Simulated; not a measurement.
# Br on several prototypes: ranking of structure types by relaxed energy in Python

Aim: a ranking of structure types by relaxed energy, for Br on several prototypes, run from a script.

Computed with an electronic-structure code, driven from Python. Level of theory: DFT PBE, plane waves, PAW.

## (1) The system

Br Fd-3m: Symmetry: Fd-3m, No. 227, cubic system. Conventional cell: a = 6.480 Å, b = 6.480 Å, c = 6.480 Å, α = 90.00°, β = 90.00°, γ = 90.00°. Br (site symmetry -43m) is surrounded by 4 Br at 2.81 Å.

Br P6_3/mmc: Symmetry: P6_3/mmc, No. 194, hexagonal system. Conventional cell: a = 3.330 Å, b = 3.330 Å, c = 5.438 Å, α = 90.00°, β = 90.00°, γ = 120.00°. Br (site symmetry -6m2) is surrounded by 12 Br at 3.33 Å.

Br Fm-3m: Symmetry: Fm-3m, No. 225, cubic system. Conventional cell: a = 4.710 Å, b = 4.710 Å, c = 4.710 Å, α = 90.00°, β = 90.00°, γ = 90.00°. Br (site symmetry m-3m) is surrounded by 12 Br at 3.33 Å.

Br Im-3m: Symmetry: Im-3m, No. 229, cubic system. Conventional cell: a = 3.740 Å, b = 3.740 Å, c = 3.740 Å, α = 90.00°, β = 90.00°, γ = 90.00°. Around Br (site symmetry m-3m) lie 8 Br at 3.24 Å.

No structure file is read: the coordinates are typed or built in the script.

## (2) The script

Contents of prototypes_br.py:

```python
# -*- coding: utf-8 -*-
"""Relaxed energies of Br in several structure types."""

import dft as az
import numpy as np
import spglib
from tabulate import tabulate


def diamond(a_site, a):
    return (
        az.Lattice.fcc(a)
        .space_group(227, origin_choice=1)
        .atom(a_site, (0, 0, 0))
        .primitive()
    )


def hcp(first, a):
    return (
        az.Lattice.from_parameters(a, a, 1.633 * a, alpha=90, beta=90, gamma=120)
        .space_group(194)
        .atom(first, (1 / 3, 2 / 3, 0.25))
    )


def fcc(A, a):
    return (
        az.Lattice.fcc(a)
        .space_group(225)
        .atom(A, (0, 0, 0))
        .primitive()
    )


def bcc(a_site, a):
    return (
        az.Lattice.bcc(a)
        .space_group(229)
        .atom(a_site, (0, 0, 0))
        .primitive()
    )


def compute(name, crystal):
    calc = (
        crystal.calculation()
        .functional("pbe")
        .basis(520)
        .kpoints(spacing=0.15)
        .occupations("cold", width=0.02)
        .stress()
        .band_table()
    )
    calc = calc.relax(force_tolerance=0.03, cell=True)
    return calc.run()


def pressure_gpa(outcome):
    return float(np.trace(outcome.report["stress_gpa"]) / 3)


def space_group(outcome):
    sites = outcome.report["lattice"]["sites"]
    kinds = sorted({site["symbol"] for site in sites})
    cell = (outcome.lattice.cell_ang, [site["position_frac"] for site in sites], [kinds.index(site["symbol"]) for site in sites])
    return spglib.get_spacegroup(cell, symprec=0.01)


def volume_per_atom(outcome):
    return abs(np.linalg.det(outcome.lattice.cell_ang)) / len(outcome.lattice.sites)

# a is a first guess in angstrom
phases = {}
phases["diamond"] = diamond("Br", 6.48)
phases["hcp"] = hcp("Br", 3.33)
phases["fcc"] = fcc("Br", 4.71)
phases["bcc"] = bcc("Br", 3.74)

done = {}
for name, crystal in phases.items():
    try:
        done[name] = compute(name, crystal)
    except az.NonConvergedError as error:
        print(name, "did not converge:", str(error)[:120])

energy = {name: o.report["energy_sigma0_ev"] / len(o.lattice.sites) for name, o in done.items()}
lowest = min(energy.values())
rows = [(name, len(o.lattice.sites), 1000 * (energy[name] - lowest), pressure_gpa(o), space_group(o), volume_per_atom(o)) for name, o in done.items()]
rows.sort(key=lambda row: row[2])
print(tabulate(rows, headers=["phase", "atoms", "dE (meV/atom)", "P (GPa)", "space group", "V (A^3/atom)"], floatfmt=".4f", tablefmt="psql"))
```

## (3) The calls as engine input

The engine receives this input (first run):

```yaml
crystal:
  lattice:
    bravais: fcc
    a: 6.48
  space_group: 227
  setting:
    origin_choice: 1
  atoms:
    - { symbol: Br, position: [0.0, 0.0, 0.0] }
  reduce_to_primitive: true
basis:
  ecutwfc: 520.0
kpoints:
  mp_grid:
    kspacing: 0.15
hamiltonian:
  xc: pbe
scf:
  occupations:
    method: cold
    width: 0.02
relax:
  f_tol: 0.03
  cell: {}
output:
  stress: true
  eigenvalues: true
```

## (4) The run

On the command line:

```
> python prototypes_br.py
```

Standard output:

```text
+---------+---------+-----------------+-----------+----------------+----------------+
| phase   |   atoms |   dE (meV/atom) |   P (GPa) | space group    |   V (A^3/atom) |
|---------+---------+-----------------+-----------+----------------+----------------|
| hcp     |       2 |          0.0000 |    0.0186 | P6_3/mmc (194) |        28.6414 |
| bcc     |       1 |        124.3349 |    0.0073 | Im-3m (229)    |        26.6030 |
| diamond |       2 |        131.3776 |    0.0104 | Fd-3m (227)    |        42.7366 |
| fcc     |       1 |        156.8643 |    0.0012 | Fm-3m (225)    |        26.2765 |
+---------+---------+-----------------+-----------+----------------+----------------+
```

Wall time 2.1 min (1 thread of Arm Neoverse V1, shared host); peak memory 0.54 GiB.

## (5) What each run gave

One row for each of the 4 runs:

```csv
run,system,space group at the end,energy from run 2 (meV/atom),final volume (Å³/atom),pressure (GPa),SCF cycles in all,CPU time (s)
1,Br (2 atoms),Fd-3m,131.38,42.74,0.01,23,30
2,Br (2 atoms),P6_3/mmc,0.00,28.64,0.02,46,72
3,Br (1 atom),Fm-3m,156.86,26.28,0.00,14,12
4,Br (1 atom),Im-3m,124.33,26.60,0.01,14,10
```

Energies are extrapolated to zero smearing width, as in the script. 

## (6) The relaxation of run 2, step by step

The steps of the relaxation:

| step | energy from step 1 (eV/cell) | largest force component (eV/Å) | pressure (GPa) | volume (Å³) |
| --- | --- | --- | --- | --- |
| 1 | 0.0000 | 0.0000 | 0.62 | 52.22 |
| 2 | -0.0026 | 0.0000 | 0.19 | 52.99 |
| 3 | -0.0090 | 0.0000 | -0.23 | 53.75 |
| 4 | -0.0600 | 0.0000 | -0.75 | 54.74 |
| 5 | -0.1765 | 0.0000 | -0.75 | 54.85 |
| 6 | -0.2751 | 0.0000 | 0.22 | 53.70 |
| 7 | -0.3609 | 0.0000 | 0.35 | 55.22 |
| 8 | -0.3762 | 0.0000 | 0.15 | 56.93 |
| 9 | -0.3764 | 0.0000 | 0.02 | 57.28 |
| 10 | -0.3772 | 0.0000 | 0.02 | 57.28 |

Step 1 is the start. Step 10 repeats the geometry before it on a plane-wave basis chosen anew for that cell, so its energy need not be comparable with the rows above.

|  | before | after | change |
| --- | --- | --- | --- |
| a (Å) | 3.330 | 3.924 | +17.8 % |
| b (Å) | 3.330 | 3.924 | +17.8 % |
| c (Å) | 5.438 | 4.296 | -21.0 % |
| volume (Å³/atom) | 26.11 | 28.64 | +9.7 % |
| shortest distance (Å) | 3.330 | 3.122 | -6.3 % |
| space group (0.01 Å) | P6_3/mmc | P6_3/mmc | same |


Forces and stress were held to the start's 24 operations: a distortion of lower symmetry was not tested.

## (7) Path of the relaxation of run 3

Relaxation path:

```
step  E - E(step 1) (eV/cell)  largest force component (eV/Å)  pressure (GPa)  volume (Å³)
   1                   0.0000                          0.0000            0.17        26.12
   2                  -0.0001                          0.0000            0.06        26.22
   3                  -0.0001                          0.0000            0.00        26.28
   4                  -0.0001                          0.0000            0.00        26.28
```

Step 1 is the start. Step 4 repeats the geometry before it on a plane-wave basis chosen anew for that cell, so its energy need not be comparable with the rows above.

Lengths and angles in the start's conventional setting:

|  | before | after | change |
| --- | --- | --- | --- |
| a (Å) | 4.710 | 4.719 | +0.2 % |
| b (Å) | 4.710 | 4.719 | +0.2 % |
| c (Å) | 4.710 | 4.719 | +0.2 % |
| volume (Å³/atom) | 26.12 | 26.28 | +0.6 % |
| shortest distance (Å) | 3.330 | 3.337 | +0.2 % |
| space group (0.01 Å) | Fm-3m | Fm-3m | same |

The run keeps the 48 symmetry operations of the start, so it could not have lowered the symmetry.

## (8) What came out

```
        quantity             value
   runs compared                 4
          lowest  run 2 (P6_3/mmc)
next above it by    124.3 meV/atom
```

**Reading.** By space group at the end of each run: P6_3/mmc (+0 meV an atom, 28.6 Å³), Im-3m (+124 meV an atom, 26.6 Å³), Fd-3m (+131 meV an atom, 42.7 Å³) and Fm-3m (+157 meV an atom, 26.3 Å³). In run 2, over 8 moves the cell grew by 9.7 % in volume, and the space group stayed P6_3/mmc. In run 3, the volume grew by 0.6 % over 2 moves, and the space group stayed Fm-3m. Pressure is positive in compression. The cells are built on prototypes, so they need not be phases found in nature. Rows bear the name of their start, and a relaxation keeps or raises the symmetry. Differences under 10 to 15 meV an atom lie within the error of mesh and functional.
